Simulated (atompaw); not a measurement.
**Pd: generating and testing a PAW (atompaw) potential**

Aim: build the potential from the settings below, then test how well it stands in for the atom: scattering, ghost states and the plane-wave cutoff that it needs.

The numbers are computed with atompaw 4.2.0.5 (PBEsol, scalar-relativistic, spin-unpolarised reference atom).

## Step 1: Starting point

The settings as typed:

```json
{"element": "palladium (Pd, Z = 46)", "type": "PAW", "frozen core": "[Ar] 3d10", "valence charge": "18", "reference configuration": "4s2 4p6 4d10 5s0", "partial waves": "4s (bound): rc 1.05 bohr; 5s (bound, empty): rc 1.70 bohr; 4p (bound): rc 1.05 bohr; 4p channel at -2.8 Ry: rc 1.05 bohr; 4d (bound): rc 1.30 bohr; 4d channel at 1.1 Ry: rc 1.30 bohr", "local potential": "vpsmatchnc scheme with l = 3 at 0 Ry, radius 1.60 bohr", "core correction": "smooth core density matched at 0.95 bohr", "augmentation charge": "sinc compensation charge, radius 1.50 bohr; PAW radius 1.70 bohr; waves and projectors: custom rrkj gramschmidtortho"}
```

## Step 2: Generating the potential

Contents of Pd.input:

```
Pd 46
GGA-PBESOL scalarrelativistic loggrid 1500 logderivrange -8 5 326
5 4 4 0 0 0
5 0 0
0 0 0
c
c
c
v
v
c
c
v
c
v
2
1.70 1.50 1.60 0.95
n
y
-2.8
n
y
1.1
n
custom rrkj gramschmidtortho sinc
3 0 vpsmatchnc
1.05
1.70
1.05
1.05
1.30
1.30
PWSCFOUT
UPFDX 0.0125d0 UPFXMIN -7.d0 UPFZMESH 46.d0
END
```

Command:

```console
$ atompaw < Pd.input > Pd.log
```

What the program wrote to the file Pd (summary file):

```text
 Completed calculations for Pd (AE)

 Exchange-correlation type: GGA, Perdew-Burke-Ernzerhof modified (PBEsol)

 Radial integration grid is logarithmic 
 r0 =   1.8796965E-04 h =   8.6466038E-03   n =      1500 rmax =   8.0000000E+01

 Scalar relativistic calculation

 AEatom converged in  34 iterations
   nz     =  46.00
   delta  =       4.719198547556E-16

 All Electron Orbital energies:         
  n  l      occupancy      energy
  1  0      2.0000000E+00 -1.7751811E+03
  2  0      2.0000000E+00 -2.5919098E+02
  3  0      2.0000000E+00 -4.6706126E+01
  4  0      2.0000000E+00 -6.2656211E+00
  5  0      0.0000000E+00 -2.4230512E-01
  2  1      6.0000000E+00 -2.3242070E+02
  3  1      6.0000000E+00 -3.7908337E+01
  4  1      6.0000000E+00 -3.7588009E+00
  3  2      1.0000000E+01 -2.3923723E+01
  4  2      1.0000000E+01 -2.9771128E-01

 Total energy
   Total                    :   -10086.86448372890663

 ---
 Completed calculations for Pd (SC)

 Exchange-correlation type: GGA, Perdew-Burke-Ernzerhof modified (PBEsol)

 Radial integration grid is logarithmic 
 r0 =   1.8796965E-04 h =   8.6466038E-03   n =      1500 rmax =   8.0000000E+01

 Scalar relativistic calculation

 SCatom converged in   1 iterations
   nz     =  46.00
   delta  =       3.845104948830E-17

 Valence Electron Orbital energies:         
  n  l      occupancy      energy
   4  0      2.0000000E+00 -6.2656211E+00
   5  0      0.0000000E+00 -2.4230512E-01
   4  1      6.0000000E+00 -3.7588009E+00
   4  2      1.0000000E+01 -2.9771128E-01

 Total energy
   Total                    :   -10086.86448372466111
   Valence                  :     -506.79206008512421

 PAW parameters: 
       lmax =            2
         rc =    1.7060489413771429     
        irc =         1055
   rc_shape =    1.5115165815445573     
    rc_vloc =    1.6058400823515402     
    rc_core =   0.95577878352808043     
   Vloc: VPS match (norm-conservation) with l= 3;e=   0.0000E+00
   Projector type: RRKJ pseudization + Gram-Schmidt ortho.
   Sinc^2 compensation charge shape zeroed at   1.5115E+00

 Number of basis functions     6
 No.   n  nodes  l      Energy         Cp coeff         Occ
  1    4    3    0   -0.6265621E+01  0.1000000E+01  0.2000000E+01
  2    5    4    0   -0.2423051E+00 -0.3813427E-01  0.0000000E+00
  3    4    2    1   -0.3758801E+01  0.1000000E+01  0.6000000E+01
  4  999    3    1   -0.2800000E+01  0.2871251E-03  0.0000000E+00
  5    4    1    2   -0.2977113E+00  0.1000000E+01  0.1000000E+02
  6  999    2    2    0.1100000E+01  0.3500739E-02  0.0000000E+00

 Eigenvalues of overlap operator (in the basis of projectors):
    1        9.83039098E-03
    2        1.49964092E-02
    3        3.67511242E-02
    4        1.19457098E+00
    5        2.36946699E+00
    6        1.40879065E+01

 Orbital leakage outside PAW augmentation regions
   orb  is_core?  %out_of_sphere
   1 0    T           0.00
   2 0    T           0.00
   3 0    T           0.00
   4 0    F           2.46
   5 0    F          94.07
   2 1    T           0.00
   3 1    T           0.00
   4 1    F           5.90
   3 2    T           0.00
   4 2    F          34.19

 Summary of PAW energies
   Total valence energy     :   -506.78442856723672
   Smooth energy            :     34.35132466510020
   One center               :   -541.13575323233692
   Smooth kinetic           :    104.52883774485375
   Vloc energy              :    -83.81323326135441
   Smooth exch-corr         :    -32.67782466743532
   One-center xc            :   -250.17511970508090
```

Wall time 4.3 s (1 thread of Intel Xeon Platinum 8488C, shared host).

Partial waves on a coarse radial grid (AE all-electron, PS pseudo):

```csv
r (bohr),4d AE,4d PS
0.065,-0.0842,0.0011
0.131,-0.2801,0.0086
0.196,-0.4007,0.0279
0.262,-0.3987,0.0635
0.327,-0.3003,0.1162
0.392,-0.1473,0.1856
0.458,0.0294,0.2704
0.523,0.2011,0.3635
0.588,0.3573,0.4602
0.654,0.4932,0.5557
0.719,0.6025,0.6415
0.785,0.6889,0.7153
0.850,0.7517,0.7721
0.915,0.7952,0.8120
0.981,0.8228,0.8361
1.046,0.8365,0.8458
1.112,0.8396,0.8447
1.177,0.8343,0.8362
1.242,0.8226,0.8229
1.308,0.8059,0.8059
1.373,0.7861,0.7861
1.438,0.7638,0.7638
1.504,0.7395,0.7395
1.569,0.7146,0.7146
1.635,0.6888,0.6888
1.700,0.6633,0.6633
```

## Step 3: Does it scatter like the atom?

Taken from the files of the generation run. The phase is arctan(r·u′/u) with u = r·R, unwrapped, with energies in Ry. A pole is an energy at which the radial function vanishes at the test radius. The pseudo phase is shifted by a multiple of π to meet the all-electron one at the reference energy. Levels narrower than the energy grid can be missing from the poles. The last column is the largest difference on the grid between −1 and +1 Ry.

| channel | radius (bohr) | reference (Ry) | poles AE | poles PS | window around the reference with phases within 0.05 rad (Ry) | largest difference near zero (rad) |
| --- | --- | --- | --- | --- | --- | --- |
| s | 1.71 | -0.24 | -5.76 | -5.74 | -6.6 to 2.0 | 0.005 |
| p | 1.71 | -3.76 | -2.92 | -2.92 | the whole range | 0.000 |
| d | 1.71 | -0.30 | 1.60 | 1.60 | the whole range | 0.000 |

Phases (rad) along the scan:

```csv
E (Ry),s AE,s PS,p AE,p PS
-8.00,1.223,1.263,1.313,1.313
-7.52,1.135,1.178,1.296,1.296
-7.04,0.870,0.929,1.275,1.275
-6.56,-0.651,-0.621,1.246,1.246
-6.08,-1.448,-1.446,1.204,1.204
-5.60,-1.607,-1.602,1.137,1.137
-5.12,-1.675,-1.669,1.005,1.005
-4.64,-1.717,-1.710,0.640,0.641
-4.16,-1.748,-1.741,-0.547,-0.547
-3.68,-1.774,-1.768,-1.290,-1.290
-3.20,-1.798,-1.793,-1.506,-1.506
-2.72,-1.822,-1.818,-1.604,-1.604
-2.24,-1.848,-1.845,-1.662,-1.662
-1.76,-1.876,-1.874,-1.704,-1.704
-1.28,-1.909,-1.908,-1.739,-1.739
-0.80,-1.948,-1.947,-1.770,-1.770
-0.32,-1.995,-1.995,-1.800,-1.800
0.16,-2.056,-2.056,-1.831,-1.831
0.64,-2.137,-2.134,-1.866,-1.866
1.12,-2.249,-2.240,-1.905,-1.905
1.60,-2.412,-2.388,-1.953,-1.952
2.08,-2.655,-2.596,-2.012,-2.011
2.56,-3.001,-2.884,-2.090,-2.088
3.04,-3.407,-3.234,-2.197,-2.195
3.52,-3.764,-3.575,-2.353,-2.348
4.00,-4.019,-3.846,-2.587,-2.578
4.48,-4.190,-4.040,-2.930,-2.914
4.96,-4.307,-4.177,-3.350,-3.329
```

## Step 4: Plane-wave convergence, by spherical Bessel functions

A separate test, outside the generator: the pseudo-atom's Hamiltonian at the reference potential is diagonalised in spherical Bessel functions j_l(qr) that vanish at 20 bohr, with q² up to the cutoff.

All-electron valence levels (Ry): 4s -6.2656, 5s -0.2423, 4p -3.7588, 4d -0.2977. The lowest levels of each channel (Ry) by cutoff; the last column sums, over occupied levels, occupation times the distance from the level at 400 Ry. A positive value at high cutoff is not a bound level.

```csv
cutoff (Ry),s #1,s #2,s #3,p #1,d #1,f #1,Σ f·Δε (mRy)
8,-5.9974,-0.1697,0.0301,-1.9742,0.0664,0.1141,14884.1
21,-6.2630,-0.2311,0.0234,-3.4744,0.0244,0.1141,4932.7
40,-6.2650,-0.2425,0.0225,-3.7394,-0.2615,0.1141,478.8
70,-8.7637,-6.2649,-0.2424,-3.7576,-0.2974,0.1141,11.6
80,-9.6151,-6.2651,-0.2424,-3.7582,-0.2974,0.1141,7.6
110,-10.8441,-6.2652,-0.2424,-3.7584,-0.2977,0.1141,2.8
160,-11.0863,-6.2653,-0.2424,-3.7586,-0.2978,0.1141,0.9
200,-11.0958,-6.2654,-0.2424,-3.7586,-0.2978,0.1141,0.6
400,-11.0970,-6.2654,-0.2424,-3.7586,-0.2978,0.1141,0.0
```

The sum stays within 10 mRy from 80 Ry and within 1 mRy from 160 Ry. The sum leaves out empty levels, which can need more. Ghost test: ghost state, bound below the all-electron valence or empty levels of the same l: s at -151.0 eV.

## Step 5: What came out

| quantity | value |
| --- | --- |
| cutoffs for 10 and 1 mRy, occupied levels | 80 Ry and 160 Ry |
| bound ghosts | s at -150.98 eV |
| largest phase difference near zero energy, channels read | 0.005 rad |
| lowest eigenvalue of the overlap (Bessel basis) | 0.010 (s) |
| share of valence orbitals outside the PAW sphere | 4s 2 %, 5s 94 %, 4p 6 %, 4d 34 % |
| UPF file | written |

What this shows: A bound ghost (s) makes it unfit for use: electrons can fall into a state that the atom doesn't have. The potential is hard: the looser tolerance needs 80 Ry. Near zero energy the phases of the channels with partial waves agree within 0.005 rad. All of this concerns the isolated atom, not yet a solid.
